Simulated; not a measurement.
# A bilayer of two Si sheets of the honeycomb type: two sheets slid over each other

Method: DFT PBE+D3(BJ), scalar-relativistic, plane waves, PAW.

### 1 The starting structure

The structure is trigonal, space group P-3m1 (No. 164). The conventional cell has a = 3.847 Å, b = 3.847 Å, c = 28.000 Å, α = 90.00°, β = 90.00°, γ = 120.00°. Si (site symmetry 3m) has 3 Si at 2.27 Å as nearest neighbours.

Coordinates:

```
Si
1.0
     3.84720    0.00000    0.00000
    -1.92360    3.33177    0.00000
     0.00000    0.00000   28.00000
Si
2
Cartesian
  0.0000 2.2212 14.2362
  1.9236 1.1106 13.7638
```

This sheet was relaxed beforehand with the same method; its gap on the mesh is none (metal).

### 2 Setting up the map

Atoms count from 1 in the order of the input.

The upper layer of a bilayer is slid over the lower one; relaxed at each slide: nothing; the origin of the map has Si4 above Si1; the distance between the facing planes is held at 4.25 Å.

First coordinate, slide of the upper layer along the first cell vector, from Si4 above Si1: 6 values from 0.000 to 0.833, periodic. Second coordinate, slide of the upper layer along the second cell vector, from Si4 above Si1: 6 values from 0.000 to 0.833, periodic.

Nothing else is relaxed. Points are written as (first, second).

The two vectors of the plane (Å): (3.847, 0.000, 0.000); (-1.924, 3.332, 0.000).

### 3 Grid point (0/6, 0/6) of the map's two axes

A dipole layer in the vacuum cancels the field that periodic copies would set up if the slab's two faces differ.

input.yaml

```yaml
crystal:
  lattice:
    - [3.8472023583, 0.0, 0.0]
    - [-1.9236011792, 3.3317749758, 0.0]
    - [0.0, 0.0, 18.4446971468]
  atoms:
    - { symbol: Si, position: [0.3333333333, 0.6666666667, 0.2695814702] }
    - { symbol: Si, position: [0.6666666667, 0.3333333333, 0.243972561] }
    - { symbol: Si, position: [0.0, 1.0, 0.5256089091] }
    - { symbol: Si, position: [0.3333333333, 0.6666666667, 0.5] }
basis:
  ecutwfc: 420
kpoints:
  mp_grid: { grid: [9, 9, 1] }
hamiltonian:
  xc: pbe
  dispersion: d3bj
scf:
  occupations: { method: gaussian, width: 0.1 }
output:
  forces: true
  eigenvalues: true
efield:
  axis: 3
  dipole_correction: true
  ramp_width: 0.04
```

Run with:

```sh
$ dft run input.yaml --threads 4 --pin off --max-ram 12288MiB --backend cpu --events-out ev --progress --plain --runs-dir out
```

What time and memory should one allow on 4 threads of Arm Neoverse V1, shared host?

About 1.1 s, with a peak of 0.4 GiB.
